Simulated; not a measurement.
A first try at the energy of protonation at one site of H4OSeSn, SMILES [OH][SnH2][SeH], using the DFT code, driven from Python.

Notebook, run cell by cell (the value of a cell's last expression is shown):

In [1]:
```python
import dft as az
import numpy as np
```

In [2]:
```python
params = {
    "xc": "r2scan",
    "dispersion": "d4",
    "net_charge": 1,
    "fmax": 0.01,
}
```

In [3]:
```python
GEOMETRY = """
O    -1.34060   -0.88750   -0.61460
Sn   -0.04680    0.48760   -0.04790
Se    2.24850   -0.55570   -0.14920
H    -2.18040   -0.35590   -0.56040
H    -0.09860    1.87110   -1.13030
H    -0.39300    1.01180    1.59080
H     1.87210   -1.63930    0.86590
"""

geometry = az.Crystal.molecule()
for line in GEOMETRY.strip().splitlines():
    symbol, *xyz = line.split()
    geometry = geometry.atom(symbol, [float(v) for v in xyz])

calc = (
    geometry.calculation()
    .functional(params["xc"], dispersion=params["dispersion"])
)
symbols = [site.symbol for site in geometry.cartesian_sites]
start = np.array([site.position_ang for site in geometry.cartesian_sites], dtype=float)
summary = calc.relax(force_tolerance=0.01, max_steps=30).run().report
end = np.array(summary["positions_ang"])
```
```text
Traceback (most recent call last):
  File "<cell 3>", line 22, in <module>
    summary = calc.relax(force_tolerance=0.01, max_steps=30).run().report
              ~~~~~~~~~~~~~~~~~~~~~~~~~~~~~~~~~~~~~~~~~~~~~~~~~~^^
  ...
dft.RefusalError: crystal.periodic: [false, false, false] — plane waves serve no molecule in free space; run it in a periodic box (the manual's SCF settings, § Molecules in a box). Leave crystal.periodic out and type crystal.lattice, kpoints, scf.occupations.method, an open shell's moments and, for an ion, output.charged_corrections. Or set basis.gaussian
```

Find the fault and give the corrected session.

The fault: no basis is stated. The change:

```diff
--- before
+++ after
@@
 params = {
+    "basis_set": "def2-SVP",
     "xc": "r2scan",
@@
     geometry.calculation()
+    .basis(gaussian=params["basis_set"])
     .functional(params["xc"], dispersion=params["dispersion"])
@@
 start = np.array([site.position_ang for site in geometry.cartesian_sites], dtype=float)
-summary = calc.relax(force_tolerance=0.01, max_steps=30).run().report
+summary = calc.relax(force_tolerance=0.01, max_steps=100).run().report
 end = np.array(summary["positions_ang"])
@@
     acid.calculation()
+    .basis(gaussian=params["basis_set"])
     .functional(params["xc"], dispersion=params["dispersion"])
```

Notebook, run cell by cell (the value of a cell's last expression is shown):

(earlier cells as before)

```python
params = {
    "basis_set": "def2-SVP",
    "xc": "r2scan",
    "dispersion": "d4",
    "net_charge": 1,
    "fmax": 0.01,
}
```

```python
GEOMETRY = """
O    -1.34060   -0.88750   -0.61460
Sn   -0.04680    0.48760   -0.04790
Se    2.24850   -0.55570   -0.14920
H    -2.18040   -0.35590   -0.56040
H    -0.09860    1.87110   -1.13030
H    -0.39300    1.01180    1.59080
H     1.87210   -1.63930    0.86590
"""

geometry = az.Crystal.molecule()
for line in GEOMETRY.strip().splitlines():
    symbol, *xyz = line.split()
    geometry = geometry.atom(symbol, [float(v) for v in xyz])

calc = (
    geometry.calculation()
    .basis(gaussian=params["basis_set"])
    .functional(params["xc"], dispersion=params["dispersion"])
)
symbols = [site.symbol for site in geometry.cartesian_sites]
start = np.array([site.position_ang for site in geometry.cartesian_sites], dtype=float)
summary = calc.relax(force_tolerance=0.01, max_steps=100).run().report
end = np.array(summary["positions_ang"])
```

```python
away = sum((end[0] - end[j]) / np.linalg.norm(end[0] - end[j]) for j in [1, 3]) + np.array([0.15, 0.1, -0.2])
proton = end[0] + 1.0 * away / np.linalg.norm(away)
acid = az.Crystal.molecule()
for symbol, place in zip(symbols, end):
    acid = acid.atom(symbol, place.tolist())
acid = acid.atom("H", proton.tolist())
protonated = (
    acid.calculation()
    .basis(gaussian=params["basis_set"])
    .functional(params["xc"], dispersion=params["dispersion"])
    .charge(params["net_charge"])
    .relax(force_tolerance=params["fmax"], max_steps=80)
)
after = protonated.run().report
xyz = np.array(after["positions_ang"])
reach = np.linalg.norm(xyz[:-1] - xyz[-1], axis=1)
print(f"base {summary['free_energy_ev']:.5f} eV, protonated {after['free_energy_ev']:.5f} eV")
print(f"the proton ends {reach.min():.3f} A from {symbols[reach.argmin()]}{reach.argmin()}")
print(f"electronic proton affinity {23.060548 * (summary['free_energy_ev'] - after['free_energy_ev']):.1f} kcal/mol")
```

    base -73285.18882 eV, protonated -73294.57878 eV
    the proton ends 0.973 A from O0
    electronic proton affinity 216.5 kcal/mol

Total energies depend on the basis set; only differences at equal settings carry meaning. The proton is put on one chosen atom, which needn't be the most basic site, so the molecule's proton affinity can be higher; the ends are stationary points, not checked by frequencies, and zero-point and thermal terms count only where printed. def2 sets replace the cores of elements past krypton by effective core potentials. The whole script took 5 min on 1 thread of Arm Neoverse V1 (shared host), peak memory 0.23 GiB.
